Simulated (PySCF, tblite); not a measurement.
# C4H7BrOSi2: geometry, infrared bands and NMR shifts

Wanted: the infrared bands and NMR shifts of C4H7BrOSi2 (`C#C[Si@@H]1OCC[Si@H]1Br`), by calculation.

Computed with tblite 0.8.0 and PySCF 2.14.0, with density-fitted response routines of our own, on a single molecule in the gas phase. Atoms count from 0, in the outputs and in this text.

## Step 1: The molecule as given

15 atoms, charge 0, multiplicity 1; geometry from: force field or distance geometry start.

Bonds of the start (Å): C0–C1 1.20, C1–Si2 1.79, Si2–O3 1.66, O3–C4 1.32, C4–C5 1.45, C5–Si6 1.88, Si6–Br7 2.23, Si6–Si2 2.25, C0–H8 1.06, Si2–H9 1.45, C4–H10 1.14, C4–H11 1.12, C5–H12 1.12, C5–H13 1.09, Si6–H14 1.45.

## Step 2: Relaxing the molecule with GFN2-xTB

Job settings and geometry (Å):

```
{"job": {"kind": "relax", "xc": "GFN2-xTB", "basis": "xTB"}, "charge": 0, "multiplicity": 1}
C      3.307800     1.185600     0.468000
C      2.322800     0.883300    -0.143700
Si     0.858800     0.402500    -1.051100
O     -0.496200     1.341000    -0.827500
C     -1.569100     0.817300    -0.271900
C     -1.693600    -0.613400    -0.061000
Si     0.003100    -1.412700    -0.041900
Br     0.129900    -3.245200    -1.313600
H      4.187300     1.462000     0.997700
H      1.083500     0.170300    -2.464400
H     -2.458300     1.123900    -0.919100
H     -1.771700     1.335200     0.701600
H     -2.143900    -0.796500     0.949300
H     -2.298300    -1.068800    -0.852100
H      0.533300    -1.576500     1.302100
```

Started as:

```
$ OMP_NUM_THREADS=1 python probes_run.py task.json out
```

This one command runs all jobs of the session in turn.

What it wrote:

```text
step      E/eV     max force
  0    -645.41023    4.469
  1    -645.78165    0.711
  2    -645.82148    0.742
  3    -645.88036    2.814
  4    -645.94581    0.932
  5    -645.97355    0.730
  6    -646.01566    0.373
  7    -646.02869    0.341
  8    -646.04509    0.291
  9    -646.05926    0.268
 10    -646.07382    0.322
 11    -646.08184    0.235
 12    -646.08702    0.229
 13    -646.09181    0.218
 14    -646.09673    0.194
 15    -646.10049    0.172
 16    -646.10278    0.152
 17    -646.10455    0.118
 18    -646.10670    0.116
 19    -646.10930    0.136
 20    -646.11189    0.162
 21    -646.11442    0.175
 22    -646.11734    0.176
 23    -646.12084    0.169
 24    -646.12427    0.123
 25    -646.12673    0.101
 26    -646.12855    0.107
 27    -646.13068    0.141
 28    -646.13374    0.155
 29    -646.13747    0.139
 30    -646.14086    0.139
 31    -646.14348    0.147
 32    -646.14585    0.161
 33    -646.14829    0.143
 34    -646.15053    0.114
 35    -646.15209    0.094
 36    -646.15298    0.085
 37    -646.15368    0.083
 38    -646.15454    0.085
 39    -646.15583    0.123
 40    -646.15791    0.153
 41    -646.15972    0.127
 42    -646.16157    0.112
 43    -646.16301    0.100
 44    -646.16433    0.122
 45    -646.16579    0.118
 46    -646.16735    0.109
 47    -646.16860    0.081
 48    -646.16941    0.061
 49    -646.16997    0.068
 50    -646.17042    0.057
 51    -646.17075    0.039
 52    -646.17097    0.034
 53    -646.17115    0.028
 54    -646.17132    0.045
 55    -646.17148    0.043
 56    -646.17159    0.024
 57    -646.17166    0.020
 58    -646.17171    0.017
 59    -646.17176    0.022
 60    -646.17182    0.020
 61    -646.17186    0.018
 62    -646.17190    0.016
 63    -646.17192    0.011
 64    -646.17194    0.011
 65    -646.17196    0.010
 66    -646.17199    0.012
 67    -646.17202    0.016
 68    -646.17204    0.013
 69    -646.17206    0.010
```

Relaxation path: (not every step is listed)

```csv
step,energy from step 0 (eV),largest force (eV/Å)
0,0.0000,4.4693
1,-0.3714,0.7110
2,-0.4112,0.7421
3,-0.4701,2.8136
4,-0.5356,0.9319
5,-0.5633,0.7304
6,-0.6054,0.3725
7,-0.6185,0.3413
8,-0.6349,0.2906
13,-0.6816,0.2175
18,-0.6965,0.1160
23,-0.7106,0.1688
28,-0.7235,0.1545
33,-0.7381,0.1433
38,-0.7443,0.0847
43,-0.7528,0.0999
48,-0.7592,0.0611
53,-0.7609,0.0277
58,-0.7615,0.0169
63,-0.7617,0.0110
64,-0.7617,0.0114
65,-0.7617,0.0103
66,-0.7618,0.0124
67,-0.7618,0.0156
68,-0.7618,0.0132
69,-0.7618,0.0097
```

Close pairs (by a distance rule), those that changed most:

```csv
bond,before (Å),after (Å),change (Å)
O3–C4,1.317,1.404,+0.087
C4–C5,1.452,1.529,+0.077
Si2–Si6,2.246,2.312,+0.066
C1–Si2,1.788,1.854,+0.065
C4–H10,1.142,1.095,-0.047
C5–Si6,1.876,1.914,+0.038
C5–H12,1.121,1.089,-0.032
Si2–O3,1.663,1.636,-0.028
```

The next job starts from the end point, and lists it.

## Step 3: Vibrational analysis with GFN2-xTB

Job settings and geometry (Å):

```
{"job": {"kind": "ir", "xc": "GFN2-xTB", "basis": "xTB"}, "charge": 0, "multiplicity": 1}
C      3.230029     1.420830     0.467828
C      2.326027     0.981957    -0.192717
Si     0.924236     0.287927    -1.187446
O     -0.440650     1.178148    -1.045138
C     -1.480645     0.833127    -0.167263
C     -1.732143    -0.673956    -0.113053
Si    -0.005168    -1.495614    -0.046993
Br    -0.144831    -3.498226    -1.040642
H      4.023512     1.810109     1.039459
H      1.204109     0.307498    -2.615719
H     -2.371188     1.368671    -0.512261
H     -1.231015     1.201262     0.836833
H     -2.381415    -0.898438     0.731703
H     -2.259316    -0.981759    -1.019205
H      0.334046    -1.833546     1.337045
```

What it wrote:

```text
mode    cm-1     km/mol
  1      48.4      3.54
  2      67.2      2.05
  3      76.8      6.99
  4     118.1      6.33
  5     160.8      0.13
  6     203.3      8.44
  7     242.0     11.87
  8     262.3      5.18
  9     302.0     24.62
 10     384.6     13.40
 11     480.9      0.14
 12     492.5    191.79
 13     527.6    269.23
 14     590.0     25.81
 15     645.5    105.58
 16     667.3     16.64
 17     671.0    218.59
 18     683.8     60.64
 19     686.7     21.73
 20     697.0     25.05
 21     775.6     74.50
 22     789.2    187.75
 23     959.1     45.37
 24     995.7     37.22
 25    1089.7    145.92
 26    1156.0     29.55
 27    1193.4     32.21
 28    1275.9      2.32
 29    1336.3     15.48
 30    1464.6      4.01
 31    1500.2      1.12
 32    2202.9     33.64
 33    2234.5    232.97
 34    2302.8    260.80
 35    2893.2     37.04
 36    2944.2     50.88
 37    2960.2     36.60
 38    2996.2     16.94
 39    3351.9      0.47
```

Which atoms move in the most intense modes:

```csv
cm⁻¹,km/mol,atoms
492,191.8,"H9 45 %, Si6 33 %"
528,269.2,"H14 53 %, H9 10 %"
646,105.6,"H9 38 %, H14 19 %, Si2 13 %, C0 12 %"
671,218.6,"H14 52 %, H9 24 %"
789,187.8,"C5 24 %, O3 20 %, H12 17 %, Si2 15 %"
1090,145.9,"C4 44 %, O3 28 %, C5 18 %"
2234,233.0,H14 96 %
2303,260.8,H9 96 %
```

## Step 4: NMR shieldings: PBE0/pcSseg-1

The job, as its differences from that of step 3:

```diff
@@ -1,2 +1,2 @@
-{"job": {"kind": "ir", "xc": "GFN2-xTB", "basis": "xTB"}, "charge": 0, "multiplicity": 1}
+{"job": {"kind": "nmr", "xc": "PBE0", "basis": "pcSseg-1"}, "charge": 0, "multiplicity": 1}
 C      3.230029     1.420830     0.467828
```

Level: GIAO PBE0/pcSseg-1 NMR shielding, non-relativistic, gas phase.

What it wrote:

```text
coarse grid: 63360 points
cycle   1  E = -3383.7639535672  dE = -1.582e-01  |g| = 1.006e+00  |ddm| = 3.865e+00
cycle   2  E = -3383.5983135686  dE =  1.656e-01  |g| = 1.229e+00  |ddm| = 1.846e+00
cycle   3  E = -3383.8698940839  dE = -2.716e-01  |g| = 3.178e-01  |ddm| = 1.431e+00
cycle   4  E = -3383.8867477524  dE = -1.685e-02  |g| = 6.836e-02  |ddm| = 2.848e-01
cycle   5  E = -3383.8876781276  dE = -9.304e-04  |g| = 2.866e-02  |ddm| = 8.939e-02
cycle   6  E = -3383.8878349215  dE = -1.568e-04  |g| = 1.538e-02  |ddm| = 2.935e-02
cycle   7  E = -3383.8878928917  dE = -5.797e-05  |g| = 2.574e-03  |ddm| = 1.191e-02
cycle   8  E = -3383.8878942535  dE = -1.362e-06  |g| = 7.115e-04  |ddm| = 2.441e-03
final grid: 130576 points
cycle   9  E = -3383.8878582313  dE =  5.394e-08  |g| = 9.301e-04  |ddm| = 2.299e-03
cycle  10  E = -3383.8878578893  dE =  3.420e-07  |g| = 1.470e-03  |ddm| = 2.157e-03
cycle  11  E = -3383.8878584345  dE = -5.452e-07  |g| = 3.346e-04  |ddm| = 1.280e-03
cycle  12  E = -3383.8878584626  dE = -2.808e-08  |g| = 2.304e-05  |ddm| = 2.587e-04
cycle  13  E = -3383.8878584627  dE = -1.364e-10  |g| = 4.926e-06  |ddm| = 3.163e-05
converged SCF energy = -3383.8878584627

GIAO shielding tensors (ppm)
atom      isotropic    diamagn.    paramagn.     s11        s22        s33       span
  0 C       81.401     260.468    -179.067      0.858      3.130    240.215    239.357
  1 C       98.525     260.594    -162.069     -0.918      5.790    290.704    291.623
  2 Si     390.935     879.336    -488.400    348.511    364.095    460.200    111.689
  3 O      273.525     396.372    -122.847    200.784    280.422    339.368    138.583
  4 C      120.774     244.279    -123.505     81.824    112.988    167.511     85.687
  5 C      159.079     255.460     -96.380    136.564    159.606    181.068     44.504
  6 Si     344.850     878.316    -533.466    275.437    366.457    392.655    117.218
  7 Br    2797.800    3123.608    -325.808   2653.124   2816.779   2923.498    270.373
  8 H       29.576      32.855      -3.279     24.587     24.813     39.327     14.740
  9 H       26.507      27.242      -0.735     23.164     24.524     31.835      8.671
 10 H       27.022      28.421      -1.399     21.189     26.573     33.305     12.117
 11 H       27.879      30.979      -3.099     22.438     27.361     33.839     11.402
 12 H       29.926      30.373      -0.448     25.588     28.040     36.149     10.560
 13 H       30.163      30.445      -0.283     24.993     30.051     35.443     10.450
 14 H       26.011      28.962      -2.952     21.596     24.894     31.541      9.945
```

It took 57 s on 1 thread of AMD EPYC 7R43, shared host; peak memory 0.91 GiB.

Shifts follow as δ = σ(reference) − σ, with reference shieldings (ppm) from runs at the same level and on the same kind of geometry: 1H TMS 31.72, 13C TMS 186.9, 29Si TMS 349.2, 17O H2O 336.1, 79Br HBr 2622. The references are single molecules in the gas phase, so shifts against H2O, NH3, PH3, H3PO4 or CFCl3 are not on the usual liquid scales and can be off by tens of ppm.

```csv
atoms,environment,σ (ppm),δ (ppm),δ scaled to CDCl3
C0,terminal alkyne carbon,81.4,105.5,101.1
C1,alkyne carbon,98.5,88.4,84.4
C4,sp3 CH2 bonded to O,120.8,66.2,62.6
C5,sp3 CH2 bonded to Si,159.1,27.8,25.3
H14,"hydrogen on a silicon bonded to C, Br, Si, in a 5-membered ring",26.01,5.71,–
H9,"hydrogen on a silicon bonded to C, O, Si, in a 5-membered ring",26.51,5.21,–
H10,hydrogen on an sp3 CH2 bonded to O,27.02,4.69,4.53
H11,hydrogen on an sp3 CH2 bonded to O,27.88,3.84,3.72
H8,hydrogen on a terminal alkyne carbon,29.58,2.14,2.12
H12,hydrogen on an sp3 CH2 bonded to Si,29.93,1.79,1.79
H13,hydrogen on an sp3 CH2 bonded to Si,30.16,1.55,1.57
Si6,"silicon bonded to C, Br, Si, H, in a 5-membered ring",344.8,4.3,–
Si2,"silicon bonded to C, O, Si, H, in a 5-membered ring",390.9,-41.8,–
O3,"oxygen bonded to C, Si, in a 5-membered ring",273.5,62.6,–
Br7,bromine bonded to Si,2798,-176,–
```

The scaled column applies a straight-line fit of computed shieldings to shifts measured in CDCl3, with any fitted terms for Cl, Br or S neighbours (root-mean-square error 0.16 ppm for H, 1.9 ppm for C).

The run also stored atomic charges by several schemes (e):

```csv
atoms,Mulliken,IAO,Hirshfeld,ESP fit
C0,-0.19,-0.18,-0.08,-0.30
C1,-0.19,-0.35,-0.16,-0.18
Si2,0.80,0.88,0.35,0.59
O3,-0.62,-0.64,-0.23,-0.43
C4,0.08,-0.04,0.01,0.16
C5,-0.56,-0.55,-0.17,-0.10
Si6,0.50,0.53,0.25,-0.03
Br7,-0.38,-0.26,-0.13,-0.15
```

Mayer bond orders: C0–C1 2.54, C1–Si2 0.87, Si2–O3 1.00, O3–C4 0.88, C4–C5 1.03, C5–Si6 0.89, Si6–Br7 0.90, Si6–Si2 0.90.

Ring of atoms Si2, O3, C4, C5, Si6: NICS(0) -4.4, NICS(1) -2.8, NICS(1)zz -1.7 ppm (means of both faces).

## Step 5: Results

| quantity | value |
| --- | --- |
| strongest single infrared mode (GFN2-xTB) | 528 cm⁻¹, 269 km/mol |
| zero-point energy (GFN2-xTB) | 60.7 kcal/mol |
| 13C shifts against TMS (PBE0/pcSseg-1) | 105.5, 88.4, 66.2, 27.8 ppm |
| 1H shifts against TMS (PBE0/pcSseg-1) | 5.71, 5.21, 4.69, 3.84, 2.14, 1.79, 1.55 ppm |
| 29Si shifts against TMS (PBE0/pcSseg-1) | 4.3, -41.8 ppm |
| 17O shifts against H2O (PBE0/pcSseg-1) | 62.6 ppm |
| 79Br shifts against HBr (PBE0/pcSseg-1) | -176 ppm |

**Reading.** Over 69 steps the energy fell by 0.762 eV; of the close pairs, O3–C4 changed most, 1.317 to 1.404 Å. No mode is imaginary among the 39: a minimum at this level. The strongest single mode, at 528 cm⁻¹, moves mainly H14. GFN2-xTB is a fitted tight-binding method: band positions and strengths are rough. Its intensities can rank the bands wrongly. At PBE0/pcSseg-1: Shielding is most anisotropic at C1 (span 292 ppm, paramagnetic term -162 ppm). Spin-orbit coupling is left out, which matters for shieldings and couplings at and beside the heavy atoms.
